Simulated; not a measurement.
# YbFe2 (Fd-3m): the equilibrium volume, part 2 of 2

Aim: the volume at which the pressure of YbFe2 (Fd-3m) vanishes. The cell was built by placing the elements on the sites of a structure type; the runs don't test whether it is the stable form.

DFT PBE, scalar-relativistic, plane waves, PAW. The steps go on from the part before.

### 3 Relaxing cell and atoms

Contents of input.yaml:

```yaml
crystal:
  lattice:
    - [0.0, 3.62750817, 3.62750817]
    - [3.62750817, 0.0, 3.62750817]
    - [3.62750817, 3.62750817, 0.0]
  atoms:
    - { symbol: Yb, position: [0.75, 0.75, 0.75], spin: 0.19 }
    - { symbol: Yb, position: [0.5, 0.5, 0.5], spin: 0.19 }
    - { symbol: Fe, position: [0.125, 0.125, 0.125], spin: 2.26 }
    - { symbol: Fe, position: [0.625, 0.125, 0.125], spin: 2.26 }
    - { symbol: Fe, position: [0.125, 0.625, 0.125], spin: 2.26 }
    - { symbol: Fe, position: [0.125, 0.125, 0.625], spin: 2.26 }
basis:
  ecutwfc: 420
kpoints:
  mp_grid: { grid: [8, 8, 8] }
hamiltonian:
  xc: pbe
scf:
  occupations: { method: gaussian, width: 0.05 }
output:
  forces: true
  stress: true
  eigenvalues: true
  populations: true
  hubbard: { sites: [{ species: Yb, l: f }] }
  write_density: true
  write_potential: true
  elf: true
  volumetric_format: npy
magnetization:
  spin_polarized: true
relax:
  adjacent_minimum: "off"
  f_tol: 0.005
  max_steps: 80
  cell: { stress_tol: 0.05 }
```

Run with:

```console
$ dft run input.yaml --threads 8 --pin off --max-ram 14336MiB --backend cpu --events-out ev --progress --plain --runs-dir out
```

The log of the run:

```text
Warning: where an SCF of this run starts from atoms to list the orders of its open shells, Yb (sites 0, 1, from 0) starts with 0.44 μB on its 4f shell, in the place of the 0.19 μB that the deck gives it: an open f shell starts with all that it can hold by Hund's first rule. To start from spheres of the given moment, type scf.initial_density.shell_occupations: []
Warning: RAYON_NUM_THREADS=8 ignored (pool sized by the plan → 8); use --threads N
Yb: projections on atomic orbitals take those of the free atom [Kr 4d10] 4f14 5s2 5p6 5d0 6s2, of charge +0.00 (hamiltonian.pseudopotentials.projection_atoms); the dataset's partial waves leave at most 1.5e-4 of an orbital's norm unspanned inside its sphere
Engine: dft, aarch64-unknown-linux-gnu
Pseudopotentials: kind: paw
Pseudopotential: Yb, paw, valence charge 24, recommended cutoff 420 eV (normal), Yb.paw
Pseudopotential: Fe, paw, valence charge 16, recommended cutoff 420 eV (normal), Fe.paw
Functional definition: PBE
  parameter kappa = 0.804
  parameter beta = 0.06672455060314922
  exchange = pbe_x(kappa = kappa, mu = beta*pi^2/3)
  correlation = pbe_c(beta = beta)
Crystal: 6 atoms, lattice volume = 95.467 Å³
Basis set: ecut = 420 eV, 1837 PW (Γ), exchange–correlation on 72×72×72 points (8 copies of the dense FFT grid, shifted against one another)
Bands: 73, of which v1, the nominal top of the filled ones, is band 56 counted from 1 (55 counted from 0)
Symmetry: 48 space group operations
Space group: Fd-3m (ITA 227), of the structure as read, at distance tolerance 4.6e-5 Å
Magnetic group: BNS 227.128 (UNI 1630), of the structure as read, at distance tolerance 4.6e-5 Å
k-points: 29 of 512
Non-local potential: Yb, projectors of the file, l = 0: 3, l = 1: 2, l = 2: 2, l = 3: 3
Non-local potential: Fe, projectors of the file, l = 0: 3, l = 1: 2, l = 2: 3, l = 3: 1
PAW form: soft (Blöchl's): semilocal exchange-correlation on the pseudo side does not see the compensation charge
PAW one-centre angular grid: Yb, 590 points (default); XC on 64 Gauss nodes
PAW one-centre angular grid: Fe, 590 points (default); XC on 64 Gauss nodes
Initial density: superposition of atomic densities (chi_scale 0.1, normalization cell)
Starting moments: Σ|m| = 9.42 μB on 6 of 6 sites
Initial wavefunctions: pseudopotential atomic-orbital guess
Functional: x = pbe(κ = 0.804, μ = 0.2195149727645171), c = pbe(β = 0.06672455060314922)
SCF iter   1: F=—  HF=-45510.831072 eV  |F-HF|=—  |Δ(HF+E_count)|=         —  Δρ=4.51e-2 (↑4.51e-2 ↓4.36e-2)  dr2=4.55e0  dr2_m=3.07e-1  M=8.508 μB ∫|m|=9.177 μB  β_m=0.30  ethr=3.10e-3  ⟨swp⟩=5.7  Hψ=17500  notcnv=0  defer=4
Mixer restart at iter 1: flushing history
preconditioner: auto → Kerker (q_TF=auto, 2.802 Å⁻¹)  [metal: Δε(μ)=0.007 eV  Ē_g=8.298 eV  σ=0.050 eV  W_gap=0.08  n_scr=26 (ndim 8)  ℏωp=33.1 eV  f_vac=0.000  D(μ)=16.33/eV (n_scr^D=282)]
spin=Collinear: Kerker preconditioning applied to the charge; magnetization (m = ρ↑ − ρ↓) channel mixes plain (no charge-response kernel on spin).
SCF iter   2: F=—  HF=-45509.628674 eV  |F-HF|=—  |Δ(HF+E_count)|=    1.20e0  Δρ=2.03e-2 (↑1.81e-2 ↓2.03e-2)  dr2=1.41e0  dr2_m=1.74e-1  M=8.710 μB ∫|m|=9.429 μB  β_m=0.35  ethr=3.10e-3  ⟨swp⟩=3.6  Hψ=7732  notcnv=0  defer=433
SCF iter   3: F=—  HF=-45510.336562 eV  |F-HF|=—  |Δ(HF+E_count)|=   7.08e-1  Δρ=1.69e-2 (↑1.69e-2 ↓1.45e-2)  dr2=1.65e0  dr2_m=7.98e-2  M=8.703 μB ∫|m|=9.546 μB  β_m=0.67  ethr=1.26e-3  ⟨swp⟩=2.4  Hψ=5490  notcnv=0  defer=434
SCF iter   4: F=—  HF=-45511.397734 eV  |F-HF|=—  |Δ(HF+E_count)|=    1.06e0  Δρ=1.10e-2 (↑1.10e-2 ↓9.12e-3)  dr2=1.07e0  dr2_m=1.22e-2  M=8.526 μB ∫|m|=9.619 μB  β_m=0.84  ethr=1.26e-3  ⟨swp⟩=3.4  Hψ=7797  notcnv=0  defer=435
SCF iter   5: F=—  HF=-45511.494079 eV  |F-HF|=—  |Δ(HF+E_count)|=   9.63e-2  Δρ=1.12e-2 (↑1.08e-2 ↓1.12e-2)  dr2=7.35e-1  dr2_m=7.58e-3  M=8.331 μB ∫|m|=9.729 μB  β_m=0.75  ethr=9.59e-4  ⟨swp⟩=3.1  Hψ=7700  notcnv=0  defer=440
SCF iter   6: F=—  HF=-45511.309672 eV  |F-HF|=—  |Δ(HF+E_count)|=   1.84e-1  Δρ=1.16e-2 (↑1.16e-2 ↓6.75e-3)  dr2=2.14e-1  dr2_m=1.77e-2  M=7.847 μB ∫|m|=9.521 μB  β_m=0.87  ethr=6.56e-4  ⟨swp⟩=3.1  Hψ=7827  notcnv=0  defer=440
SCF iter   7: F=—  HF=-45511.386958 eV  |F-HF|=—  |Δ(HF+E_count)|=         —  Δρ=7.03e-3 (↑7.03e-3 ↓6.05e-3)  dr2=1.35e-2  dr2_m=3.28e-2  M=7.626 μB ∫|m|=9.266 μB  β_m=0.87  ethr=1.91e-4  ⟨swp⟩=3.1  Hψ=7636  notcnv=0  defer=439
Mixer restart at iter 7: flushing history
SCF iter   8: F=—  HF=-45511.402022 eV  |F-HF|=—  |Δ(HF+E_count)|=   1.51e-2  Δρ=2.39e-3 (↑1.84e-3 ↓2.39e-3)  dr2=8.47e-3  dr2_m=9.43e-4  M=7.620 μB ∫|m|=9.248 μB  β_m=0.87  ethr=1.20e-5  ⟨swp⟩=3.1  Hψ=10147  notcnv=0  defer=439
SCF iter   9: F=—  HF=-45511.406522 eV  |F-HF|=—  |Δ(HF+E_count)|=   4.50e-3  Δρ=4.90e-3 (↑4.90e-3 ↓4.58e-3)  dr2=4.61e-2  dr2_m=7.26e-3  M=7.472 μB ∫|m|=9.116 μB  β_m=0.66  ethr=7.57e-6  ⟨swp⟩=3.0  Hψ=10370  notcnv=0  defer=439  recentre
SCF iter  10: F=—  HF=-45511.398947 eV  |F-HF|=—  |Δ(HF+E_count)|=   7.57e-3  Δρ=1.24e-3 (↑1.24e-3 ↓5.81e-4)  dr2=9.88e-4  dr2_m=5.80e-4  M=7.503 μB ∫|m|=9.136 μB  β_m=0.63  ethr=7.57e-6  ⟨swp⟩=3.1  Hψ=9073  notcnv=0  defer=439
SCF iter  11: F=—  HF=-45511.398516 eV  |F-HF|=—  |Δ(HF+E_count)|=   4.31e-4  Δρ=8.65e-4 (↑8.65e-4 ↓7.81e-4)  dr2=1.23e-3  dr2_m=3.21e-4  M=7.501 μB ∫|m|=9.124 μB  β_m=0.66  ethr=8.82e-7  ⟨swp⟩=2.4  Hψ=9120  notcnv=0  defer=435
SCF iter  12: F=—  HF=-45511.398739 eV  |F-HF|=—  |Δ(HF+E_count)|=   2.23e-4  Δρ=6.73e-4 (↑6.73e-4 ↓3.01e-4)  dr2=3.86e-4  dr2_m=1.20e-4  M=7.504 μB ∫|m|=9.120 μB  β_m=0.83  ethr=8.82e-7  ⟨swp⟩=2.0  Hψ=6542  notcnv=0  defer=435
SCF iter  13: F=—  HF=-45511.398713 eV  |F-HF|=—  |Δ(HF+E_count)|=   2.56e-5  Δρ=8.50e-5 (↑3.31e-5 ↓8.50e-5)  dr2=1.17e-5  dr2_m=9.37e-7  M=7.498 μB ∫|m|=9.112 μB  β_m=0.91  ethr=3.45e-7  ⟨swp⟩=2.0  Hψ=6653  notcnv=0  defer=435
SCF iter  14: F=—  HF=-45511.398717 eV  |F-HF|=—  |Δ(HF+E_count)|=   4.46e-6  Δρ=3.46e-5 (↑3.46e-5 ↓2.80e-5)  dr2=2.64e-6  dr2_m=2.75e-7  M=7.495 μB ∫|m|=9.108 μB  β_m=0.95  ethr=1.05e-8  ⟨swp⟩=2.5  Hψ=8763  notcnv=0  defer=435
SCF iter  15: F=—  HF=-45511.398718 eV  |F-HF|=—  |Δ(HF+E_count)|=   4.28e-7  Δρ=1.12e-5 (↑4.21e-6 ↓1.12e-5)  dr2=7.48e-8  dr2_m=4.25e-8  M=7.496 μB ∫|m|=9.107 μB  β_m=0.98  ethr=2.36e-9  ⟨swp⟩=2.0  Hψ=6589  notcnv=0  defer=435
SCF iter  16: F=—  HF=-45511.398718 eV  |F-HF|=—  |Δ(HF+E_count)|=   3.56e-8  Δρ=5.61e-6 (↑5.61e-6 ↓4.50e-6)  dr2=2.13e-8  dr2_m=1.65e-8  M=7.495 μB ∫|m|=9.107 μB  β_m=0.99  ethr=6.68e-11  ⟨swp⟩=2.9  Hψ=8117  notcnv=0  defer=435
SCF iter  17: F=—  HF=-45511.398718 eV  |F-HF|=—  |Δ(HF+E_count)|=   2.17e-8  Δρ=2.08e-6 (↑1.92e-6 ↓2.08e-6)  dr2=2.95e-9  dr2_m=2.68e-9  M=7.495 μB ∫|m|=9.107 μB  β_m=0.99  ethr=1.90e-11  ⟨swp⟩=2.0  Hψ=6569  notcnv=0  defer=435
SCF iter  18: F=—  HF=-45511.398718 eV  |F-HF|=—  |Δ(HF+E_count)|=   7.06e-9  Δρ=1.05e-6 (↑1.05e-6 ↓1.05e-6)  dr2=2.02e-9  dr2_m=4.70e-10  M=7.495 μB ∫|m|=9.107 μB  β_m=1.00  ethr=2.63e-12  ⟨swp⟩=2.0  Hψ=7076  notcnv=0  defer=435
SCF iter  19: F=-45511.398718 eV  HF=-45511.398718 eV  |F-HF|=1.49e-8  |Δ(HF+E_count)|=   1.78e-9  Δρ=2.92e-6 (↑9.09e-7 ↓2.92e-6)  dr2=1.35e-8  dr2_m=1.36e-9  M=7.495 μB ∫|m|=9.107 μB  ethr=1.81e-12  ⟨swp⟩=14.4  Hψ=33253  notcnv=0
SCF 1 converged in 19 iterations: F = -45511.398718 eV  dr2 = 1.35e-8
relax step   1: F+E_penalty+E_count = -45511.39871774 eV  Δ(F+E_penalty+E_count) = +0.000e0 eV  max|allowed force component| = 3.855e-19 eV/Å  Δτ_max = 0.0000 Å  P = -2.521 GPa  Ω = 95.467 Å³  (19 SCF iters, dr2 threshold 1.00e-7 eV, accepted)
[... 20 lines left out ...]
relax step   2: F+E_penalty+E_count = -45511.42355887 eV  Δ(F+E_penalty+E_count) = -2.484e-2 eV  max|allowed force component| = 9.734e-18 eV/Å  Δτ_max = 0.0000 Å  P = -0.618 GPa  Ω = 93.058 Å³  energy of the carried Pulay correction = +8.131e-4 eV  (12 SCF iters, dr2 threshold 6.00e-7 eV, accepted)
[... 16 lines left out ...]
relax step   3: F+E_penalty+E_count = -45511.42534912 eV  Δ(F+E_penalty+E_count) = -1.790e-3 eV  max|allowed force component| = 1.850e-17 eV/Å  Δτ_max = 0.0000 Å  P = -0.031 GPa  Ω = 92.301 Å³  energy of the carried Pulay correction = +1.073e-3 eV  (10 SCF iters, dr2 threshold 6.00e-7 eV, accepted)
[... 18 lines left out ...]
relax step   4: F+E_penalty+E_count = -45511.42438199 eV  Δ(F+E_penalty+E_count) = +9.671e-4 eV  max|allowed force component| = 1.899e-17 eV/Å  Δτ_max = 0.0000 Å  P = -0.036 GPa  Ω = 92.301 Å³  stress off target by 3.57e-2 GPa  SCF on the basis re-selected at this cell (its energy is not comparable with the rows above)  (13 SCF iters)
basis re-selected at this cell: Δ(F+E_penalty+E_count) = +9.671e-4 eV, ΔP = -0.005 GPa vs the last step (what re-selecting the basis moved, of the pressure what is left beyond the Pulay correction that the steps carried, after the strain that the cell walked since its last selection, with what the two solves' SCF thresholds leave and, on support functions, any second-order correction that the steps lacked; it is no measure of the basis error at this ecutwfc). This SCF's stress stands 3.57e-2 GPa from its target on what of the cell is left free (relax.cell.stress_tol is 5.00e-2 GPa) and its largest allowed force component is 1.90e-17 eV/Å (relax.f_tol is 5.00e-3 eV/Å): within both
SCF converged after 13 iterations
Magnetization: 6.8798 μB (59.4399 up, 52.5601 down)
Absolute magnetization: 8.5197 μB (∫|ρ↑−ρ↓|, with the PAW one-centre terms)
Spin contamination: 0.4132 ħ² per cell (⟨S²⟩ above its minimum at these occupations)
Per-site moments (μB) at R_I (Å): [(0.1203621439542958, 1.2268331538652382), (0.12036214395429647, 1.2268331538652382), (1.78637064396239, 1.0462468290115265), (1.7863706439623888, 1.0462468290115265), (1.7863706439623896, 1.0462468290115265), (1.7863706439623903, 1.0462468290115265)]
Free energy (F): -45511.424382 eV
Harris-Foulkes:  -45511.424382 eV  (|F-HF|=2.91e-11)
Internal energy: -45511.405936 eV  (E = F + TS)
E sigma→0 (E₀):  -45511.415159 eV
Entropy (-TS):   -0.018446 eV (-3.074 meV/atom)
Fermi energy:    17.381067 eV
--- Per-component energies (eV) ---
  E_band       = -570.250982
  E_kinetic    = 2142.341446
  E_local      = -18807.227119  (includes V_loc(G=0)·N_el)
  E_nonlocal   = 1929.937625
  E_hartree    = 8062.197124
  E_xc         = -809.327251
  E_vxc        = -1028.617144  (∫ρ·V_xc dr)
  E_paw        = -20151.643864  (= ΣΔE_a)
  E_vpaw       = -931.083181  (= ΣTr[D̂ρ^β])
  E_aug_tail   = 0.003297  (compensation charges beyond the density's cutoff)
  E_ewald      = -17877.687193
  E_smearing   = -0.018446  (= −TS)
  E_closure    = -0.000000  (closes the sum)
  Σ components = -45511.424382   (vs F -45511.424382, Δ=0.00e0)
--- Forces (eV/Å), atoms counted from 1 ---
  atom   1  Yb    -0.00000000     0.00000000     0.00000000
  atom   2  Yb    -0.00000000    -0.00000000    -0.00000000
  atom   3  Fe     0.00000000    -0.00000000    -0.00000000
  atom   4  Fe     0.00000000    -0.00000000    -0.00000000
  atom   5  Fe     0.00000000    -0.00000000     0.00000000
  atom   6  Fe     0.00000000    -0.00000000    -0.00000000
  max |Σ_I F_I| component: 2.02e-18 eV/Å
--- Stress (GPa, compression-positive) ---
       -0.035725       0.000000       0.000000
        0.000000      -0.035725       0.000000
        0.000000       0.000000      -0.035725
  P = ⅓ Tr σ = -0.0357 GPa (-0.357 kbar)
--- Band table (eV; the first three rows and the last of 58) ---
  k-point 0 ↑: bands = ["-70.1736", "-70.1279", "-70.1279", "-70.1279", "-36.3948", "-36.2745", "-36.2745", "-36.2745", "-36.2392", "-36.2392", "-36.1278", "-36.1278", "-36.1278", "-36.0646", "-36.0646", "-36.0646", "-33.6945", "-33.5877", "-6.1345", "-6.1345", "-6.1345", "-5.6913", "-5.6913", "-5.6913", "10.3678", "13.3309", "13.9640", "13.9640", "13.9640", "14.8421", "14.8421", "14.8421", "14.9176", "14.9176", "16.3874", "16.3874", "16.3874", "16.4027", "16.4027", "16.4027", "16.5173", "16.5173", "16.7761", "16.7761", "16.7761", "16.8093", "16.8958", "16.9134", "16.9134", "16.9134", "16.9961", "16.9961", "16.9961", "17.0008", "17.0008", "17.0008", "17.6145", "17.6145", "17.8625", "17.8625", "17.8625", "18.2010", "18.2010", "18.2010", "18.7218", "20.5201", "20.5201", "20.5201", "24.9286", "25.2930", "25.2930", "26.4059", "26.4059"]
[... 3 lines left out ...]
--- Relaxed structure (3 steps of the walk, 3 accepted, 1 SCFs on fresh bases) ---
  F+E_penalty+E_count = -45511.42438199 eV   max|allowed force component| = 1.899e-17 eV/Å   (the final SCF, on the basis selected at the relaxed cell)
  cell:  # Å, volume = 92.3008 Å³
    - [7.229059071670618e-34, 3.5869489822495644, 3.5869489822495644]
    - [3.5869489822495644, -7.643058049343378e-35, 3.5869489822495644]
    - [3.5869489822495644, 3.5869489822495644, 5.9552160634467205e-34]
  atoms:
    - { symbol: Yb, position: [0.75, 0.75, 0.75] }
    - { symbol: Yb, position: [0.5, 0.5, 0.5] }
    - { symbol: Fe, position: [0.125, 0.125, 0.125] }
    - { symbol: Fe, position: [0.625, 0.125, 0.125] }
    - { symbol: Fe, position: [0.125, 0.625, 0.125] }
    - { symbol: Fe, position: [0.125, 0.125, 0.625] }
--- Löwdin populations: 6 sites ---
  site symbol       q [e]    m [muB]
     0     Yb     24.5722    -0.1736
     1     Yb     24.5722    -0.1736
     2     Fe     15.5639     1.8427
     3     Fe     15.5639     1.8427
     4     Fe     15.5639     1.8427
     5     Fe     15.5639     1.8427
  spilling = 0.005357 (of n_electrons = 112.000000)
--- Occupation matrices: 2 shells (Löwdin-built; ε = 2.00e-2, provisional) ---
  Yb0 f_4F: site group Td (-43m)
  Yb0 f_4F up     Tr n = 6.9239  λ = 0.987 0.987 0.987 0.987 0.992 0.992 0.992  [7× z3 0.14 (T1 0.43) T1(0.43)]
  Yb0 f_4F dn     Tr n = 6.6678  λ = 0.930 0.930 0.930 0.966 0.966 0.966 0.978  [3× z(x2-y2) 0.33 (T1 1.00) T1(1.00) | 4× z3 0.25 (T2 0.75) T2(0.75)]
  Yb1 f_4F: site group Td (-43m)
  Yb1 f_4F up     Tr n = 6.9239  λ = 0.987 0.987 0.987 0.987 0.992 0.992 0.992  [7× z3 0.14 (T1 0.43) T1(0.43)]
  Yb1 f_4F dn     Tr n = 6.6678  λ = 0.930 0.930 0.930 0.966 0.966 0.966 0.978  [3× z(x2-y2) 0.33 (T1 1.00) T1(1.00) | 4× z3 0.25 (T2 0.75) T2(0.75)]
  Tr n, λ and their labels are of the run-group-symmetrised matrices; stabiliser: 48 of 96 elements of G0×{1,Θ} (closed), max defect 8.0e-15 at τ = 4.2e-3
```

Run time: 26 s. Hardware: 8 threads of Arm Neoverse V2, shared host; peak memory 0.88 GiB.

Step by step:

```tsv
step	energy from step 1 (meV/atom)	largest force component (eV/Å)	pressure (GPa)	volume (Å³/atom)
1	0.0	0.000	-2.52	15.911
2	-4.1	0.000	-0.62	15.510
3	-4.4	0.000	-0.03	15.383
4	-4.3	0.000	-0.04	15.383
```

Step 1 is the start. Step 4 repeats the geometry before it on a plane-wave basis chosen anew for the final cell, which shifts the energy by +0.2 meV/atom. The run keeps the 48 symmetry operations that it found, so it can't reach a distortion that breaks them.

Result: volume 15.383 Å³/atom, pressure -0.04 GPa, a metal on this mesh, spin moments in the atoms' spheres Yb 0.12; Fe 1.79 μB.

### 4 The cell, before and after

The cell before and after:

| cell as typed | before | after | change |
| --- | --- | --- | --- |
| a (Å) | 5.130 | 5.073 | -1.1 % |
| b (Å) | 5.130 | 5.073 | -1.1 % |
| c (Å) | 5.130 | 5.073 | -1.1 % |
| volume (Å³/atom) | 15.911 | 15.383 | -3.3 % |
| shortest distance (Å) | 2.565 | 2.536 | -1.1 % |
| space group | Fd-3m | Fd-3m | same |

### 5 What came out

The summary covers parts 1 to 2. Changes of volume or cell count from the first structure of part 1.

| quantity | value |
| --- | --- |
| volume | 15.383 Å³/atom |
| pressure | -0.04 GPa |
| conventional cell | a = 7.174 Å, b = 7.174 Å, c = 7.174 Å, α = 90.00°, β = 90.00°, γ = 90.00° |
| gap on the mesh | none (metal) |
| spin moments in spheres | Yb 0.12; Fe 1.79 μB |

**Reading.** From the first run shown, the volume went from 15.91 to 15.38 Å³/atom (-3.3 %) in 2 runs, where the pressure is zero within 0.04 GPa. No U acts on the 4f shell, so its levels can lie too near the Fermi level. Spin–orbit coupling is left out, though the cell holds Yb; it splits the 4f levels.
